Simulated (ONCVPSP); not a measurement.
# An ONCV potential for Th, from input to tests

Task: generate the file, and judge it by its errors in other configurations, its logarithmic derivatives, its ghosts and its cutoff.

Method: ONCVPSP 4.0.1.1 (patched build), PBE, scalar-relativistic.

## Step 1: The atom and the settings

Typed settings, in words:

| Quantity | Value |
| --- | --- |
| element | thorium (Th, Z = 90) |
| type | optimised norm-conserving Vanderbilt (ONCV) |
| frozen core | [Xe] 4f14 |
| valence charge | 22 |
| reference configuration | 5d10 6s2 6p6 6d2 7s1 7p1 |
| partial waves | 6s+7s: rc 2.10 bohr, ncon 4, nbas 9, qcut 5.3 1/bohr, 3 projectors, debl 2 Ha; 6p+7p: rc 3.25 bohr, ncon 4, nbas 7, qcut 3.7 1/bohr, 2 projectors; 5d+6d: rc 1.45 bohr, ncon 4, nbas 9, qcut 9.6 1/bohr, 2 projectors; f scattering state at 0.19 Ha: rc 2.95 bohr, ncon 5, nbas 8, qcut 4 1/bohr, 2 projectors, debl 0.6 Ha |
| local potential | polynomial inside 1.20 bohr (lpopt 4, dvloc0 4 Ha) |
| core correction | Teter function, fcfact 2.75, rcfact 1.05 |

The nodes and maxima of the atom's own shells, from an earlier all-electron run, set the scale for the radii.

All-electron outer shells of the reference configuration (PBE, scalar-relativistic, ld1.x):

```
shell  level (eV)  outermost node (bohr)  outermost maximum (bohr)
   5p     -191.90                   0.42                      0.73
   5d      -92.23                   0.44                      0.83
   6s      -47.22                   0.81                      1.42
   6p      -24.64                   0.93                      1.67
   7s       -5.21                   1.81                      3.49
   5f       -5.10                   0.46                      1.15
   6d       -4.11                   1.12                      2.40
   7p       -1.86                   2.26                      4.77
```

## Step 2: The generation run

Contents of Th.dat:

```
# ATOM AND REFERENCE CONFIGURATION
# atsym  z   nc   nv     iexc    psfile
  Th 90.00   12    6        4      upf
#
#   n    l    f
    1    0    2.00
    2    0    2.00
    2    1    6.00
    3    0    2.00
    3    1    6.00
    3    2   10.00
    4    0    2.00
    4    1    6.00
    4    2   10.00
    4    3   14.00
    5    0    2.00
    5    1    6.00
    5    2   10.00
    6    0    2.00
    6    1    6.00
    6    2    2.00
    7    0    1.00
    7    1    1.00
#
# PSEUDOPOTENTIAL AND OPTIMIZATION
# lmax
    3
#
#   l,   rc,      ep,       ncon, nbas, qcut
    0    2.10    0.00    4    9    5.30
    1    3.25    0.00    4    7    3.70
    2    1.45    0.00    4    9    9.60
    3    2.95    0.19    5    8    4.00
#
# LOCAL POTENTIAL
# lloc, lpopt,  rc(5),   dvloc0
    4    4    1.20    4.00
#
# VANDERBILT-KLEINMAN-BYLANDER PROJECTORs
# l, nproj, debl
    0    3    2.00
    1    2    1.00
    2    2    2.20
    3    2    0.60
#
# MODEL CORE CHARGE
# icmod, fcfact, rcfact
    3    2.75    1.05
#
# LOG DERIVATIVE ANALYSIS
# epsh1, epsh2, depsh
   -5.00    5.00    0.04
#
# OUTPUT GRID
# rlmax, drl
    6.00    0.01
#
# TEST CONFIGURATIONS
# ncnf
    4
# nvcnf
#   n    l    f
    6
    5    2   10.00
    6    0    2.00
    6    1    6.00
    6    2    2.00
    7    0    2.00
    7    1    0.00
#
    6
    5    2   10.00
    6    0    2.00
    6    1    6.00
    6    2    2.00
    7    0    1.00
    7    1    0.00
#
    6
    5    2   10.00
    6    0    2.00
    6    1    6.00
    6    2    2.00
    7    0    0.00
    7    1    0.00
#
    6
    5    2   10.00
    6    0    2.00
    6    1    6.00
    6    2    2.00
    7    0    1.50
    7    1    0.00
#
```

Command:

```bash
oncvpsp.x < Th.dat > Th.out
```

The output, Th.out (without the consistency checks and plot data):

```text
ONCVPSP  (Optimized Norm-Conservinng Vanderbilt PSeudopotential)
scalar-relativistic version 4.0.1.1, modified

#   n    l    f        energy (Ha)
    1    0    2.00    -4.0448222E+03
    2    0    2.00    -7.5007687E+02
    2    1    6.00    -6.2736103E+02
    3    0    2.00    -1.8803030E+02
    3    1    6.00    -1.5378575E+02
    3    2   10.00    -1.2316245E+02
    4    0    2.00    -4.7314647E+01
    4    1    6.00    -3.6124193E+01
    4    2   10.00    -2.4548138E+01
    4    3   14.00    -1.2154804E+01
    5    0    2.00    -1.0459158E+01
    5    1    6.00    -7.0523719E+00
    5    2   10.00    -3.3893403E+00
    6    0    2.00    -1.7351801E+00
    6    1    6.00    -9.0534685E-01
    6    2    2.00    -1.5105667E-01
    7    0    1.00    -1.9143094E-01
    7    1    1.00    -6.8305332E-02

Reference configufation results
  iterations    26
  all-electron total energy (Ha)   -2.64474926D+04

Begin loop to  construct optimized pseudo wave functions
and semi-local pseudopoentials for all angular momenta

   Wellstate for l =  0  n =  8
     eigenvalue =   1.8086
     asymptotic potential =   2.3086
     half-point radius =  3.4721

Calculating optimized projector #   1

 for l=   0

    Fraction of norm inside rc  0.877617
    Optimizing pswf for qcut=   5.30 a_B^-1,  ecut=  14.05 Ha
    Residual kinetic energy error=  2.59D-05 Ha

    Energy error per electron        Cutoff
         Ha          eV             Ha
         0.01000     0.27211        8.69
         0.00100     0.02721       10.99
         0.00010     0.00272       13.11
         0.00001     0.00027       25.72

Calculating optimized projector #   2

 for l=   0

    Fraction of norm inside rc  0.058240
    Optimizing pswf for qcut=   5.30 a_B^-1,  ecut=  14.05 Ha
    Residual kinetic energy error=  1.54D-05 Ha

    Energy error per electron        Cutoff
         Ha          eV             Ha
         0.01000     0.27211        7.39
         0.00100     0.02721       10.34
         0.00010     0.00272       12.51
         0.00001     0.00027       14.97

Calculating optimized projector #   3

 for l=   0

    Fraction of norm inside rc  0.143292
    Optimizing pswf for qcut=   5.30 a_B^-1,  ecut=  14.05 Ha
    Residual kinetic energy error=  2.76D-04 Ha

    Energy error per electron        Cutoff
         Ha          eV             Ha
         0.01000     0.27211        9.99
         0.00100     0.02721       12.65
         0.00010     0.00272       18.40
         0.00001     0.00027       32.97

Calculating optimized projector #   1

 for l=   1

    Fraction of norm inside rc  0.971338
    Optimizing pswf for qcut=   3.70 a_B^-1,  ecut=   6.83 Ha
    Residual kinetic energy error=  1.18D-06 Ha

    Energy error per electron        Cutoff
         Ha          eV             Ha
         0.01000     0.27211        3.44
         0.00100     0.02721        4.58
         0.00010     0.00272        5.39
         0.00001     0.00027        6.33

Calculating optimized projector #   2

 for l=   1

    Fraction of norm inside rc  0.075348
    Optimizing pswf for qcut=   3.70 a_B^-1,  ecut=   6.83 Ha
    Residual kinetic energy error=  3.22D-06 Ha

    Energy error per electron        Cutoff
         Ha          eV             Ha
         0.01000     0.27211        2.42
         0.00100     0.02721        3.60
         0.00010     0.00272        4.65
         0.00001     0.00027        5.63

Calculating optimized projector #   1

 for l=   2

    Fraction of norm inside rc  0.933764
    Optimizing pswf for qcut=   9.59 a_B^-1,  ecut=  45.96 Ha
    Residual kinetic energy error=  1.39D-05 Ha

    Energy error per electron        Cutoff
         Ha          eV             Ha
         0.01000     0.27211       31.27
         0.00100     0.02721       37.36
         0.00010     0.00272       41.97
         0.00001     0.00027       49.60

Calculating optimized projector #   2

 for l=   2

    Fraction of norm inside rc  0.047729
    Optimizing pswf for qcut=   9.59 a_B^-1,  ecut=  45.96 Ha
    Residual kinetic energy error=  4.12D-06 Ha

    Energy error per electron        Cutoff
         Ha          eV             Ha
         0.01000     0.27211       25.82
         0.00100     0.02721       33.33
         0.00010     0.00272       39.45
         0.00001     0.00027       44.15

WARNING wellstate: localized bound state found for n= 5 l= 3
WARNING this state with energy -0.18739182
WARNING will be used for the first projector

   Wellstate for l =  3  n =  6
     eigenvalue =   0.4126
     asymptotic potential =   0.9126
     half-point radius =  5.3443

Calculating optimized projector #   1

 for l=   3

    Fraction of norm inside rc  0.941812
    Optimizing pswf for qcut=   4.00 a_B^-1,  ecut=   7.99 Ha
    Residual kinetic energy error=  1.04D-01 Ha

    Energy error per electron        Cutoff
         Ha          eV             Ha
         0.01000     0.27211       24.42
         0.00100     0.02721       29.29
         0.00010     0.00272       32.79
         0.00001     0.00027       39.79

Calculating optimized projector #   2

 for l=   3

    Fraction of norm inside rc  0.178885
    Optimizing pswf for qcut=   4.00 a_B^-1,  ecut=   7.99 Ha
    Residual kinetic energy error=  6.92D-02 Ha

    Energy error per electron        Cutoff
         Ha          eV             Ha
         0.01000     0.27211       10.81
[... 80 lines left out ...]
   -1.562215D-02   -2.254366D-02

rms 2nd derivative error    2.019525E-03

Pseudoatom total energy -177.643594

Diagnostic tests using Vanderbilt-Kleinman-Bylander pseudopotentials
  1 or more projectors used as specified by nproj input data

   l    rcore       rmatch      e in        delta e   norm test  slope test

   0   2.1018034   2.1656188  -1.7351801  -0.0000011   1.0001402   1.0001433
   0   2.1018034   2.1656188  -0.1914309   0.0000029   1.0000417   1.0000383
run_diag: lschvkbbe ERROR   3   2   0  60  1.80856906E+00  1.57771216E+00
   0   2.1018034   2.1656188   1.8085691  -0.2308569   0.0365864   0.0258041

   1   3.2527051   3.3514643  -0.9053468   0.0000002   1.0000840   1.0000808
   1   3.2527051   3.3514643  -0.0683053   0.0000005   1.0000145   1.0000122

   2   1.4504985   1.4945388  -3.3893403  -0.0000435   1.0003397   1.0003504
   2   1.4504985   1.4945388  -0.1510567   0.0000223   1.0001180   1.0001183

   3   2.9558133   3.0455582  -0.1873918  -0.0000002   1.0001287   1.0001320
   3   2.9558133   3.0455582   0.4126082   0.0000052   1.0001411   1.0001411

 Testing for bound ghosts
   n   l    E NL Schr. Eq   E Basis Diag.   E Cutoff

   1   0       -1.735181       -1.735180    101.60
   2   0       -0.191428       -0.155584    101.60

   2   1       -0.905347       -0.905255     21.29
   3   1       -0.068305       -0.057819     21.29

   3   2       -3.389384       -3.389382    211.76
   4   2       -0.151034       -0.054379    211.76

       3                       -0.187346     44.64  WARNING - GHOST(-)

 Testing for highly-localized positive-energy ghosts
       l    <radius>/rc     E Basis Diag.   E Cutoff

       0        0.183935        1.425675    101.60  WARNING - GHOST(+)

       1        0.682119        1.502428     21.29  WARNING - GHOST(+)

Test configuration 0

   n   l     f        eae           eps        diff
   1   0  2.0000-4044.82216153
   2   0  2.0000 -750.07687384
   2   1  6.0000 -627.36102880
   3   0  2.0000 -188.03030353
   3   1  6.0000 -153.78574792
   3   2 10.0000 -123.16245190
   4   0  2.0000  -47.31464726
   4   1  6.0000  -36.12419267
   4   2 10.0000  -24.54813786
   4   3 14.0000  -12.15480353
   5   0  2.0000  -10.45915760
   5   1  6.0000   -7.05237189
   5   2 10.0000   -3.38934028   -3.38938381   -4.35D-05
   6   0  2.0000   -1.73518005   -1.73518115   -1.10D-06
   6   1  6.0000   -0.90534685   -0.90534670    1.51D-07
   6   2  2.0000   -0.15105667   -0.15103439    2.23D-05
   7   0  1.0000   -0.19143094   -0.19142805    2.89D-06
   7   1  1.0000   -0.06830533   -0.06830485    4.85D-07

    Total energies and differences
      AE_ref= -2.64474926D+04  AE_tst= -2.64474926D+04  dif=  0.00D+00
      PS_ref= -1.77643594D+02  PS_tst= -1.77643594D+02  dif=  7.99D-12
      PSP excitation error= -7.99D-12

Test configuration 1

   n   l     f        eae           eps        diff
   1   0  2.0000-4044.77262417
   2   0  2.0000 -750.02767803
   2   1  6.0000 -627.31186251
   3   0  2.0000 -187.98095649
   3   1  6.0000 -153.73640366
   3   2 10.0000 -123.11313546
   4   0  2.0000  -47.26523905
   4   1  6.0000  -36.07479556
   4   2 10.0000  -24.49875477
   4   3 14.0000  -12.10541337
   5   0  2.0000  -10.40984848
   5   1  6.0000   -7.00316370
   5   2 10.0000   -3.34035729   -3.34117978   -8.22D-04
   6   0  2.0000   -1.68632397   -1.68649352   -1.70D-04
   6   1  6.0000   -0.85732192   -0.85757656   -2.55D-04
   6   2  2.0000   -0.11335384   -0.11333114    2.27D-05
   7   0  2.0000   -0.16218863   -0.16219367   -5.04D-06

    Total energies and differences
      AE_ref= -2.64474926D+04  AE_tst= -2.64476124D+04  dif= -1.20D-01
      PS_ref= -1.77643594D+02  PS_tst= -1.77763332D+02  dif= -1.20D-01
      PSP excitation error=  1.39D-05

Test configuration 2

   n   l     f        eae           eps        diff
   1   0  2.0000-4044.99569928
   2   0  2.0000 -750.24990932
   2   1  6.0000 -627.53409367
   3   0  2.0000 -188.20326406
   3   1  6.0000 -153.95871245
   3   2 10.0000 -123.33538833
   4   0  2.0000  -47.48758029
   4   1  6.0000  -36.29712088
   4   2 10.0000  -24.72105351
   4   3 14.0000  -12.32771647
   5   0  2.0000  -10.63197385
   5   1  6.0000   -7.22516764
   5   2 10.0000   -3.56201572   -3.56245372   -4.38D-04
   6   0  2.0000   -1.90733958   -1.90760472   -2.65D-04
   6   1  6.0000   -1.07788458   -1.07809698   -2.12D-04
   6   2  2.0000   -0.31794368   -0.31791156    3.21D-05
   7   0  1.0000   -0.34753966   -0.34753581    3.85D-06

    Total energies and differences
      AE_ref= -2.64474926D+04  AE_tst= -2.64473593D+04  dif=  1.33D-01
      PS_ref= -1.77643594D+02  PS_tst= -1.77510172D+02  dif=  1.33D-01
      PSP excitation error= -7.45D-05

Test configuration 3

   n   l     f        eae           eps        diff
   1   0  2.0000-4045.25366656
   2   0  2.0000 -750.50681002
   2   1  6.0000 -627.79098846
   3   0  2.0000 -188.46018540
   3   1  6.0000 -154.21563114
   3   2 10.0000 -123.59225169
   4   0  2.0000  -47.74443584
   4   1  6.0000  -36.55393882
   4   2 10.0000  -24.97782733
   4   3 14.0000  -12.58449055
   5   0  2.0000  -10.88823896
   5   1  6.0000   -7.48116931
   5   2 10.0000   -3.81739621   -3.81712341    2.73D-04
   6   0  2.0000   -2.16075220   -2.16101492   -2.63D-04
   6   1  6.0000   -1.32890912   -1.32901843   -1.09D-04
   6   2  2.0000   -0.54738797   -0.54728626    1.02D-04

    Total energies and differences
      AE_ref= -2.64474926D+04  AE_tst= -2.64469116D+04  dif=  5.81D-01
      PS_ref= -1.77643594D+02  PS_tst= -1.77062348D+02  dif=  5.81D-01
      PSP excitation error= -1.78D-04

Test configuration 4

   n   l     f        eae           eps        diff
   1   0  2.0000-4044.87934198
   2   0  2.0000 -750.13400080
   2   1  6.0000 -627.41818585
   3   0  2.0000 -188.08732354
   3   1  6.0000 -153.84277174
   3   2 10.0000 -123.21947566
   4   0  2.0000  -47.37163404
   4   1  6.0000  -36.18118506
   4   2 10.0000  -24.60513302
   4   3 14.0000  -12.21179426
   5   0  2.0000  -10.51617825
   5   1  6.0000   -7.10944906
   5   2 10.0000   -3.44650212   -3.44716828   -6.66D-04
   6   0  2.0000   -1.79228824   -1.79251416   -2.26D-04
   6   1  6.0000   -0.96326112   -0.96349908   -2.38D-04
   6   2  2.0000   -0.21211132   -0.21208670    2.46D-05
   7   0  1.5000   -0.25230945   -0.25231278   -3.33D-06

    Total energies and differences
      AE_ref= -2.64474926D+04  AE_tst= -2.64475090D+04  dif= -1.64D-02
      PS_ref= -1.77643594D+02  PS_tst= -1.77659943D+02  dif= -1.63D-02
      PSP excitation error= -2.52D-05
```

Wall time 9.5 s (1 thread of Neoverse-N1, shared host).

The projector energies used in the f channel were -0.187, 0.413 Ha; the program set a typed value aside.

All-electron and pseudo partial waves u(r) = r·R(r), from the program's wave files:

| r (bohr) | 6p AE | 6p PS | 5d AE | 5d PS |
| --- | --- | --- | --- | --- |
| 0.163 | -0.0584 | 0.0214 | -0.0202 | 0.0393 |
| 0.325 | 0.2497 | 0.0824 | -0.5991 | 0.2598 |
| 0.488 | -0.2754 | 0.1768 | 0.2662 | 0.6526 |
| 0.650 | -0.4629 | 0.2926 | 0.9773 | 1.0236 |
| 0.813 | -0.2465 | 0.4188 | 1.2083 | 1.1935 |
| 0.975 | 0.1136 | 0.5407 | 1.1290 | 1.1303 |
| 1.138 | 0.4461 | 0.6482 | 0.9271 | 0.9310 |
| 1.300 | 0.6816 | 0.7310 | 0.7105 | 0.7107 |
| 1.463 | 0.8175 | 0.7845 | 0.5209 | 0.5207 |
| 1.625 | 0.8695 | 0.8063 | 0.3720 | 0.3719 |
| 1.788 | 0.8612 | 0.7981 | 0.2600 | 0.2599 |
| 1.950 | 0.8138 | 0.7643 | 0.1795 | 0.1794 |
| 2.113 | 0.7437 | 0.7107 | 0.1223 | 0.1222 |
| 2.275 | 0.6639 | 0.6448 | 0.0829 | 0.0828 |
| 2.438 | 0.5816 | 0.5721 | 0.0557 | 0.0556 |
| 2.600 | 0.5030 | 0.4990 | 0.0373 | 0.0373 |
| 2.763 | 0.4300 | 0.4287 | 0.0248 | 0.0248 |
| 2.925 | 0.3649 | 0.3646 | 0.0165 | 0.0165 |
| 3.088 | 0.3072 | 0.3072 | 0.0110 | 0.0110 |
| 3.250 | 0.2576 | 0.2576 | 0.0073 | 0.0073 |
| 3.413 | 0.2148 | 0.2148 | 0.0048 | 0.0048 |
| 3.575 | 0.1787 | 0.1787 | 0.0032 | 0.0032 |
| 3.738 | 0.1480 | 0.1480 | 0.0021 | 0.0021 |
| 3.900 | 0.1224 | 0.1224 | 0.0014 | 0.0014 |
| 4.063 | 0.1009 | 0.1009 | 0.0009 | 0.0009 |
| 4.225 | 0.0831 | 0.0831 | 0.0006 | 0.0006 |

Densities times 4π (e/bohr³); a dash where the program caps the true core:

| r (bohr) | pseudo valence | true core | model core |
| --- | --- | --- | --- |
| 0.163 | 0.712 | – | 60.45 |
| 0.488 | 19.25 | – | 22.96 |
| 0.813 | 24.2 | 23.88 | 2.619 |
| 1.138 | 9.814 | 2.79 | 0.02686 |
| 1.463 | 3.965 | 0.2446 | 0.001206 |
| 1.788 | 1.992 | 0.01928 | 4.661e-05 |
| 2.113 | 1.039 | 0.001463 | 3.364e-08 |
| 2.438 | 0.5429 | 0.0001096 | 1.898e-06 |
| 2.763 | 0.294 | 8.205e-06 | 0 |
| 3.088 | 0.1721 | 6e-07 | 0 |
| 3.413 | 0.1102 | 0 | 0 |
| 3.738 | 0.07552 | 0 | 0 |
| 4.063 | 0.05392 | 0 | 0 |

## Step 3: Transferability, from the output's test configurations

Energies count from the reference configuration 5d10 6s2 6p6 6d2 7s1 7p1; the error is all-electron less pseudo.

```tsv
valence configuration	charge	ΔE all-electron (eV)	error AE − PS (meV)
5d10 6s2 6p6 6d2 7s2 7p0	0	-3.258	+0.4
5d10 6s2 6p6 6d2 7s1 7p0	+1	3.629	-2.0
5d10 6s2 6p6 6d2 7s0 7p0	+2	15.812	-4.8
5d10 6s2 6p6 6d2 7s1.5 7p0	+0.5	-0.446	-0.7
```

## Step 4: Logarithmic derivatives

Taken from the files of the generation run. The phase is arctan(r·R′/R) of the radial function R, unwrapped, with energies in Ha. A pole is an energy at which the radial function vanishes at the test radius. The pseudo phase is shifted by a multiple of π to meet the all-electron one at the reference energy. Levels narrower than the energy grid can be missing from the poles. The last column is the largest difference on the grid between −0.5 and +0.5 Ha.

```tsv
channel	radius (bohr)	reference (Ha)	poles AE	poles PS	window around the reference with phases within 0.05 rad (Ha)	largest difference near zero (rad)
s	2.13	-0.19	-1.14	-1.14	the whole range	0.000
p	3.29	-0.07	-0.83, 1.56	-0.83, 1.33, 1.92	below 1.3	0.004
d	1.47	-0.15	-2.72	-2.72	the whole range	0.000
f	2.99	-0.19	-0.11, 1.98	-0.11, 1.63, 4.03	below 1.4	0.004
```

Phases (rad) along the scan:

| E (Ha) | f AE | f PS | s AE | s PS |
| --- | --- | --- | --- | --- |
| -4.96 | 1.454 | 1.454 | 1.345 | 1.345 |
| -4.48 | 1.447 | 1.447 | 1.319 | 1.319 |
| -4.00 | 1.439 | 1.439 | 1.281 | 1.281 |
| -3.52 | 1.429 | 1.429 | 1.219 | 1.219 |
| -3.04 | 1.417 | 1.417 | 1.096 | 1.096 |
| -2.56 | 1.402 | 1.401 | 0.717 | 0.717 |
| -2.08 | 1.381 | 1.380 | -0.747 | -0.747 |
| -1.60 | 1.350 | 1.349 | -1.396 | -1.396 |
| -1.12 | 1.297 | 1.295 | -1.577 | -1.577 |
| -0.64 | 1.163 | 1.160 | -1.677 | -1.677 |
| -0.16 | -1.412 | -1.412 | -1.766 | -1.766 |
| 0.32 | -2.135 | -2.136 | -1.879 | -1.879 |
| 0.80 | -3.865 | -3.891 | -2.081 | -2.081 |
| 1.28 | -4.506 | -4.549 | -2.610 | -2.610 |
| 1.76 | -4.665 | -4.775 | -3.695 | -3.694 |
| 2.24 | -4.763 | -5.992 | -4.237 | -4.237 |
| 2.72 | -4.886 | -7.642 | -4.435 | -4.435 |
| 3.20 | -5.356 | -7.769 | -4.533 | -4.533 |
| 3.68 | -7.412 | -7.825 | -4.593 | -4.593 |
| 4.16 | -7.697 | -7.864 | -4.634 | -4.634 |
| 4.64 | -7.781 | -7.900 | -4.666 | -4.666 |

## Step 5: Convergence and ghost test

Read off the output, the cutoffs (Ha) at which the residual kinetic energy of the hardest occupied pseudo-wave falls to 1 and 0.1 mHa per electron: 37 Ha and 42 Ha.

The program's own ghost test: no bound ghost flagged but for a GHOST(-) flag that falls on a real empty level of the atom; GHOST(+) flagged for s at 38.8 eV, p at 40.9 eV.

Cutoff (Ha) at which the first wave of each channel reaches a given error (Ha per electron):

| error | s | p | d | f |
| --- | --- | --- | --- | --- |
| 1.0e-02 | 8.7 | 3.4 | 31.3 | 24.4 |
| 3.2e-03 | 10.0 | 4.0 | 34.4 | 27.3 |
| 1.0e-03 | 11.0 | 4.6 | 37.4 | 29.3 |
| 3.2e-04 | 12.0 | 5.0 | 39.8 | 30.9 |
| 1.0e-04 | 13.1 | 5.4 | 42.0 | 32.8 |
| 3.2e-05 | 14.5 | 5.8 | 44.2 | 35.5 |
| 1.0e-05 | 25.7 | 6.3 | 49.6 | 39.8 |

## Step 6: What came out

| quantity | value |
| --- | --- |
| cutoffs for 1 and 0.1 mHa per electron, occupied waves | 37 Ha and 42 Ha |
| bound ghosts | none found |
| GHOST(+) flags | s at 39 eV, p at 41 eV |
| largest test error (AE − PS) | -4.8 meV, for 5d10 6s2 6p6 6d2 7s0 7p0 |
| largest phase difference near zero energy, channels read | 0.004 rad |
| rms error of d²Exc/dn², without and with the model core | 2.58 and 2.02 mHa |
| projector energies reset by the program | f: -0.187, 0.413 Ha |

In words: By total energies transferability is very good: the largest error is 4.8 meV on 15.8 eV, for 5d10 6s2 6p6 6d2 7s0 7p0. The potential is hard: the looser tolerance needs 37 Ha. Near zero energy the phases of the channels with partial waves agree within 0.004 rad. The program also flags highly localised states, GHOST(+) (s, p).
